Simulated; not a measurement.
# C₆H₈ClN+ (doublet): energies up the ladder, part 2 of 2

Aim: energies up the ladder, for C₆H₈ClN+ (doublet), with the cost of each level. Charge +1. Spin multiplicity 2.

Gaussian bases. Earlier steps stand in the parts before.

### Step 6. Single point, PBE-D4/def2-TZVPP

The input, input.yaml:

```yaml
crystal:
  periodic: [false, false, false]
  atoms:
    - { symbol: Cl, position_ang: [1.87135286, 0.16460577, -0.43794725] }
    - { symbol: C, position_ang: [0.39694582, -0.09580141, 0.29152874] }
    - { symbol: C, position_ang: [0.36837873, -0.63314874, 1.60669424] }
    - { symbol: C, position_ang: [-0.8432679, -0.84054436, 2.19254997] }
    - { symbol: C, position_ang: [-2.02952666, -0.52053263, 1.48739967] }
    - { symbol: C, position_ang: [-1.98992947, 0.01087651, 0.18580107] }
    - { symbol: C, position_ang: [-0.78894794, 0.23006027, -0.42858105] }
    - { symbol: "N", position_ang: [-0.6558147, 1.43156819, -3.37373853] }
    - { symbol: H, position_ang: [1.2996693, -0.86330359, 2.10880751] }
    - { symbol: H, position_ang: [-0.90803264, -1.24845812, 3.19371187] }
    - { symbol: H, position_ang: [-2.98788852, -0.69102324, 1.96574404] }
    - { symbol: H, position_ang: [-2.91463215, 0.24535166, -0.32712423] }
    - { symbol: H, position_ang: [-0.71371899, 0.64318132, -1.44461953] }
    - { symbol: H, position_ang: [-1.2491864, 0.91443676, -4.01418397] }
    - { symbol: H, position_ang: [-0.97848252, 2.39313575, -3.40606705] }
    - { symbol: H, position_ang: [0.26911116, 1.43299585, -3.79084551] }
magnetization:
  spin_polarized: true
  initial_magnetization: 1
total_charge: 1
basis:
  gaussian: { orbitals: def2-TZVPP }
hamiltonian:
  xc: pbe
  dispersion: d4
```

Started as:

```console
$ dft run input.yaml --threads 4 --pin off --max-ram 10240MiB --backend cpu --events-out ev --progress --plain --runs-dir out
```

Log:

```text
Warning: RAYON_NUM_THREADS=4 ignored (pool sized by the plan → 4); use --threads N
Engine: dft, x86_64-unknown-linux-gnu
Functional definition: PBE
  parameter kappa = 0.804
  parameter beta = 0.06672455060314922
  exchange = pbe_x(kappa = kappa, mu = beta*pi^2/3)
  correlation = pbe_c(beta = beta)
2001 factors; their error is unknown
mean field evaluation 1: about -20292.1368 eV, gradient 1.0e2 eV
mean field evaluation 2: about -19166.8128 eV, gradient 4.5e2 eV
mean field evaluation 4: about -20320.6245 eV, gradient 6.4e1 eV
mean field evaluation 8: about -20344.8502 eV, gradient 5.3e0 eV
mean field evaluation 16: about -20345.0672 eV, gradient 4.5e-2 eV
mean field evaluation 32: about -20344.9837 eV, gradient 1.5e0 eV
mean field -20345.01366303 eV, -747.6654617708 hartree, gradient 1.7e-5 eV, S^2 0.753888; 5 other end points of the search recorded, 0 dependent functions left out
reference -20345.01371246 eV, -747.6654635872 hartree; 34, 33 occupied and 337, 338 virtual orbitals, 2001 factors
Total energy: -20345.39528973 eV, -747.6794862935 hartree
```

Run time: 40 s. Hardware: 4 threads of Intel Xeon at 2.50GHz (Skylake/Cascade Lake), shared host; peak memory 0.91 GiB.

### Step 7. Single point, r2SCAN-D4/def2-TZVPP

Changes to input.yaml since step 6:

```diff
@@ -26,3 +26,3 @@
 hamiltonian:
-  xc: pbe
+  xc: r2scan
   dispersion: d4
```

Started as:

```console
$ dft run input.yaml --threads 4 --pin off --max-ram 10240MiB --backend cpu --events-out ev --progress --plain --runs-dir out
```

Log:

```text
Warning: RAYON_NUM_THREADS=4 ignored (pool sized by the plan → 4); use --threads N
[... 1 set-up line as earlier in the session ...]
Functional definition: r2SCAN
  parameter k0 = 0.174
  parameter k1 = 0.065
  parameter a1 = 4.9479
  exchange = r2scan_x(k0 = k0, k1 = k1, a1 = a1)
  correlation = r2scan_c
2001 factors; their error is unknown
mean field evaluation 1: about -20312.0000 eV, gradient 9.1e1 eV
mean field evaluation 2: about -19550.9302 eV, gradient 3.8e2 eV
mean field evaluation 4: about -20336.9408 eV, gradient 5.4e1 eV
mean field evaluation 8: about -20354.6328 eV, gradient 5.3e0 eV
mean field evaluation 16: about -20354.8076 eV, gradient 9.0e-1 eV
mean field evaluation 32: about -20354.5582 eV, gradient 1.5e0 eV
mean field -20354.76483440 eV, -748.0238107092 hartree, gradient 1.3e-5 eV, S^2 0.763966; 6 other end points of the search recorded, 0 dependent functions left out
reference -20354.76485066 eV, -748.0238113064 hartree; 34, 33 occupied and 337, 338 virtual orbitals, 2001 factors
Total energy: -20354.86750924 eV, -748.0275839399 hartree
```

Run time: 78 s. Hardware: 4 threads of Intel Xeon at 2.50GHz (Skylake/Cascade Lake), shared host; peak memory 0.93 GiB.

### Step 8. Single point, B3LYP-D4/def2-TZVPP

Changes to input.yaml since step 7:

```diff
@@ -26,3 +26,3 @@
 hamiltonian:
-  xc: r2scan
+  xc: { name: B3LYP }
   dispersion: d4
```

Started as:

```console
$ dft run input.yaml --threads 4 --pin off --max-ram 10240MiB --backend cpu --events-out ev --progress --plain --runs-dir out
```

Log:

```text
Warning: RAYON_NUM_THREADS=4 ignored (pool sized by the plan → 4); use --threads N
[... 1 set-up line as earlier in the session ...]
Functional definition: B3LYP
  parameter a0 = 0.2
  parameter ax = 0.72
  parameter ac = 0.81
  exchange = (1 - a0 - ax)*slater_x + ax*b88_x + a0*exact_x
  correlation = (1 - ac)*vwn_rpa_c + ac*lyp_c
2020 factors; their error is unknown
mean field evaluation 1: about -20330.6705 eV, gradient 8.0e1 eV
mean field evaluation 2: about -20213.7197 eV, gradient 1.5e2 eV
mean field evaluation 4: about -20357.9980 eV, gradient 2.3e1 eV
mean field evaluation 8: about -20360.7234 eV, gradient 2.5e0 eV
mean field evaluation 16: about -20360.7699 eV, gradient 5.3e-2 eV
mean field evaluation 32: about -20360.7699 eV, gradient 5.9e-5 eV
mean field -20360.76990074 eV, -748.2444928265 hartree, gradient 4.4e-6 eV, S^2 0.761117; 5 other end points of the search recorded, 0 dependent functions left out
reference -20360.77022954 eV, -748.2445049099 hartree; 34, 33 occupied and 337, 338 virtual orbitals, 2020 factors
Total energy: -20361.37774631 eV, -748.2668307394 hartree
```

It took 65 s on 4 threads of Intel Xeon at 2.50GHz (Skylake/Cascade Lake), shared host; peak memory 1.8 GiB.

### Step 9. Single point, wB97M-V/def2-TZVPP

Changes to input.yaml since step 8:

```diff
@@ -26,3 +26,2 @@
 hamiltonian:
-  xc: { name: B3LYP }
-  dispersion: d4
+  xc: { name: wB97M-V }
```

Started as:

```console
$ dft run input.yaml --threads 4 --pin off --max-ram 10240MiB --backend cpu --events-out ev --progress --plain --runs-dir out
```

Log, cut to the lines that bear on the results:

```text
Warning: RAYON_NUM_THREADS=4 ignored (pool sized by the plan → 4); use --threads N
[...]
Functional definition: wB97M-V
[...]
  gx(w, u) = 1 - cx + cx01*u + cx10*w
  gss(w, u) = css00 + css04*u^4 + css10*w + css20*w^2 + css43*w^4*u^3
  gos(w, u) = cos00 + cos10*w + (cos20 + cos21*u)*w^2 + (cos60 + cos61*u)*w^6
[...]
      + integral(e_c_pw_mod_opposite_spin*gos(b97_w_opposite, b97_u_opposite)) + vv10(b, c)
2017 factors; their error is unknown
471 factors; integrals over basis functions are off by at most 1.3e-5 eV
[...]
mean field -20356.04133639 eV, -748.0707212920 hartree, gradient 5.7e-5 eV, S^2 0.768880; 2 other end points of the search recorded, 0 dependent functions left out
reference -20356.04139350 eV, -748.0707233907 hartree; 34, 33 occupied and 337, 338 virtual orbitals, 2017 factors
Total energy: -20356.04139350 eV, -748.0707233907 hartree
```

Wall time 1.8 min (4 threads of Intel Xeon at 2.50GHz (Skylake/Cascade Lake), shared host); peak memory 2.5 GiB.

### Step 10. Single point, B2PLYP/def2-TZVPP

Changes to input.yaml since step 9:

```diff
@@ -26,2 +26,2 @@
 hamiltonian:
-  xc: { name: wB97M-V }
+  xc: { name: B2PLYP }
```

Started as:

```console
$ dft run input.yaml --threads 4 --pin off --max-ram 10240MiB --backend cpu --events-out ev --progress --plain --runs-dir out
```

Log, cut to the lines that bear on the results:

```text
Warning: RAYON_NUM_THREADS=4 ignored (pool sized by the plan → 4); use --threads N
[...]
Functional definition: B2PLYP
[...]
2217 factors; integrals over basis functions are off by at most 1.1e-3 eV
[...]
mean field -20337.81891671 eV, -747.4010597201 hartree, gradient 6.4e-6 eV, S^2 0.785058; 4 other end points of the search recorded, 0 dependent functions left out
12 core orbitals not correlated: weight in the atoms' cores, before any rotation towards them, 1.000 or more for the frozen orbitals, at most 0.000 for the correlated occupied ones
reference -20337.81912736 eV, -747.4010674617 hartree; 22, 21 occupied and 337, 338 virtual orbitals, 2217 factors
second order -43.85114640 eV of doubles, -0.00000000 eV of singles
Total energy: -20349.65893689 eV, -747.8361724366 hartree
```

Wall time 99 s (4 threads of Intel Xeon at 2.50GHz (Skylake/Cascade Lake), shared host); peak memory 1.8 GiB.

### Step 11. Single point, PBE0-D4/def2-TZVPP

Changes to input.yaml since step 10:

```diff
@@ -26,2 +26,3 @@
 hamiltonian:
-  xc: { name: B2PLYP }
+  xc: pbe0
+  dispersion: d4
```

Started as:

```console
$ dft run input.yaml --threads 4 --pin off --max-ram 10240MiB --backend cpu --events-out ev --progress --plain --runs-dir out
```

Log:

```text
Warning: RAYON_NUM_THREADS=4 ignored (pool sized by the plan → 4); use --threads N
[... 2 set-up lines as earlier in the session ...]
  parameter a = 0.25
[... 2 set-up lines as earlier in the session ...]
  exchange = (1 - a)*pbe_x(kappa = kappa, mu = beta*pi^2/3) + a*exact_x
[... 1 set-up line as earlier in the session ...]
2032 factors; their error is unknown
mean field evaluation 1: about -20321.3120 eV, gradient 7.3e1 eV
mean field evaluation 2: about -20259.8047 eV, gradient 1.2e2 eV
mean field evaluation 4: about -20345.5104 eV, gradient 1.5e1 eV
mean field evaluation 8: about -20346.5394 eV, gradient 4.7e-1 eV
mean field evaluation 16: about -20346.5721 eV, gradient 1.4e-2 eV
mean field evaluation 32: about -20346.5721 eV, gradient 2.7e-5 eV
mean field -20346.57207707 eV, -747.7227324305 hartree, gradient 5.9e-6 eV, S^2 0.765895; 5 other end points of the search recorded, 0 dependent functions left out
reference -20346.57211443 eV, -747.7227338035 hartree; 34, 33 occupied and 337, 338 virtual orbitals, 2032 factors
Total energy: -20346.89741682 eV, -747.7346884458 hartree
```

Wall time 64 s (4 threads of Intel Xeon at 2.50GHz (Skylake/Cascade Lake), shared host); peak memory 1.8 GiB.

### Step 12. Single point, LDA/def2-TZVPP

Changes to input.yaml since step 11:

```diff
@@ -26,3 +26,2 @@
 hamiltonian:
-  xc: pbe0
-  dispersion: d4
+  xc: lda
```

Started as:

```console
$ dft run input.yaml --threads 4 --pin off --max-ram 10240MiB --backend cpu --events-out ev --progress --plain --runs-dir out
```

Log:

```text
Warning: RAYON_NUM_THREADS=4 ignored (pool sized by the plan → 4); use --threads N
[... 1 set-up line as earlier in the session ...]
Functional definition: SPW92
  exchange = slater_x
  correlation = pw_c
2001 factors; their error is unknown
mean field evaluation 1: about -20192.6426 eV, gradient 1.1e2 eV
mean field evaluation 2: about -19003.7883 eV, gradient 4.6e2 eV
mean field evaluation 4: about -20222.2397 eV, gradient 6.6e1 eV
mean field evaluation 8: about -20248.4120 eV, gradient 5.1e0 eV
mean field evaluation 16: about -20248.6437 eV, gradient 2.8e-2 eV
mean field evaluation 32: about -20248.5728 eV, gradient 1.1e0 eV
mean field -20248.59206405 eV, -744.1220333650 hartree, gradient 2.2e-5 eV, S^2 0.751679; 5 other end points of the search recorded, 0 dependent functions left out
reference -20248.59211060 eV, -744.1220350758 hartree; 34, 33 occupied and 337, 338 virtual orbitals, 2001 factors
Total energy: -20248.59211060 eV, -744.1220350758 hartree
```

It took 29 s on 4 threads of Intel Xeon at 2.50GHz (Skylake/Cascade Lake), shared host; peak memory 0.89 GiB.

### Step 13. Single point, PBE0-D4/def2-SVP

Changes to input.yaml since step 12:

```diff
@@ -24,4 +24,5 @@
 basis:
-  gaussian: { orbitals: def2-TZVPP }
+  gaussian: { orbitals: def2-SVP }
 hamiltonian:
-  xc: lda
+  xc: pbe0
+  dispersion: d4
```

Started as:

```console
$ dft run input.yaml --threads 4 --pin off --max-ram 10240MiB --backend cpu --events-out ev --progress --plain --runs-dir out
```

Log, cut to the lines that bear on the results:

```text
Warning: RAYON_NUM_THREADS=4 ignored (pool sized by the plan → 4); use --threads N
[... 7 set-up lines as earlier in the session ...]
1591 factors; integrals over basis functions are off by at most 1.4e-3 eV
mean field evaluation 1: about -20314.6889 eV, gradient 6.0e1 eV
mean field evaluation 2: about -20294.9919 eV, gradient 8.4e1 eV
mean field evaluation 4: about -20332.9204 eV, gradient 6.7e0 eV
mean field evaluation 8: about -20333.6170 eV, gradient 1.5e0 eV
mean field evaluation 16: about -20333.6343 eV, gradient 1.9e-2 eV
mean field evaluation 32: about -20333.6343 eV, gradient 6.1e-5 eV
mean field -20333.63432667 eV, -747.2472788727 hartree, gradient 6.8e-6 eV, S^2 0.764746; 5 other end points of the search recorded, 0 dependent functions left out
reference -20333.63435882 eV, -747.2472800544 hartree; 34, 33 occupied and 122, 123 virtual orbitals, 1591 factors
Total energy: -20333.95966122 eV, -747.2592346968 hartree
```

It took 21 s on 4 threads of Intel Xeon at 2.50GHz (Skylake/Cascade Lake), shared host; peak memory 0.63 GiB.

### Step 14. Single point, PBE-D4/def2-SVP

Changes to input.yaml since step 13:

```diff
@@ -26,3 +26,3 @@
 hamiltonian:
-  xc: pbe0
+  xc: pbe
   dispersion: d4
```

Started as:

```console
$ dft run input.yaml --threads 4 --pin off --max-ram 10240MiB --backend cpu --events-out ev --progress --plain --runs-dir out
```

Log, cut to the lines that bear on the results:

```text
Warning: RAYON_NUM_THREADS=4 ignored (pool sized by the plan → 4); use --threads N
[... 6 set-up lines as earlier in the session ...]
1779 factors; their error is unknown
mean field evaluation 1: about -20292.1463 eV, gradient 8.4e1 eV
mean field evaluation 2: about -20108.4707 eV, gradient 1.9e2 eV
mean field evaluation 4: about -20312.5836 eV, gradient 5.7e1 eV
mean field evaluation 8: about -20331.7105 eV, gradient 6.9e0 eV
mean field evaluation 16: about -20331.9057 eV, gradient 5.9e0 eV
mean field evaluation 32: about -20331.9596 eV, gradient 9.9e-1 eV
mean field -20331.98596744 eV, -747.1867027882 hartree, gradient 1.2e-5 eV, S^2 0.753335; 3 other end points of the search recorded, 0 dependent functions left out
reference -20331.98601076 eV, -747.1867043804 hartree; 34, 33 occupied and 122, 123 virtual orbitals, 1779 factors
Total energy: -20332.36758804 eV, -747.2007270867 hartree
```

Run time: 18 s. Hardware: 4 threads of Intel Xeon at 2.50GHz (Skylake/Cascade Lake), shared host; peak memory 0.48 GiB.

### Step 15. Geometries side by side

```
            level  Cl1–C2 (Å)  C2–C3 (Å)  C2–C7 (Å)  rotational constants (MHz)  highest frequency (cm⁻¹)  CPU time
PBE0-D4/def2-TZVP      1.6655     1.4210     1.4252        1983.3, 1202, 751.36                         -    29 min
 PBE0-D4/def2-SVP      1.6737     1.4271     1.4325      2000.6, 1218.3, 760.21                      3620   6.5 min
```

Constants are for the commonest isotopes at the equilibrium geometry; times are CPU times of the relaxations.

### Step 16. Total energies

```
               level  energy (eV)  CPU time
   PBE-D4/def2-TZVPP  -20345.3953   2.4 min
r2SCAN-D4/def2-TZVPP  -20354.8675   4.7 min
 B3LYP-D4/def2-TZVPP  -20361.3777     4 min
  wB97M-V/def2-TZVPP  -20356.0414   6.8 min
   B2PLYP/def2-TZVPP  -20349.6589     6 min
  PBE0-D4/def2-TZVPP  -20346.8974   3.9 min
      LDA/def2-TZVPP  -20248.5921      91 s
    PBE0-D4/def2-SVP  -20333.9597      67 s
     PBE-D4/def2-SVP  -20332.3676      60 s
```

### Step 17. What came out

This closing draws on all 2 parts.

| quantity | value |
| --- | --- |
| Cl1–C2 at PBE0-D4/def2-SVP | 1.674 Å |
| C2–C3 at PBE0-D4/def2-SVP | 1.427 Å |
| C2–C7 at PBE0-D4/def2-SVP | 1.432 Å |
| frequencies at PBE0-D4/def2-SVP | 24 to 3620 cm⁻¹ |
| energy at PBE-D4/def2-SVP | -20332.368 eV |

The Cl–C distance spreads over 0.008 Å, from PBE0-D4/def2-TZVP (shortest) to PBE0-D4/def2-SVP. No mode is imaginary, so the geometry is a minimum. These totals serve in differences with atoms or fragments at the same level; alone they don't rank the methods.
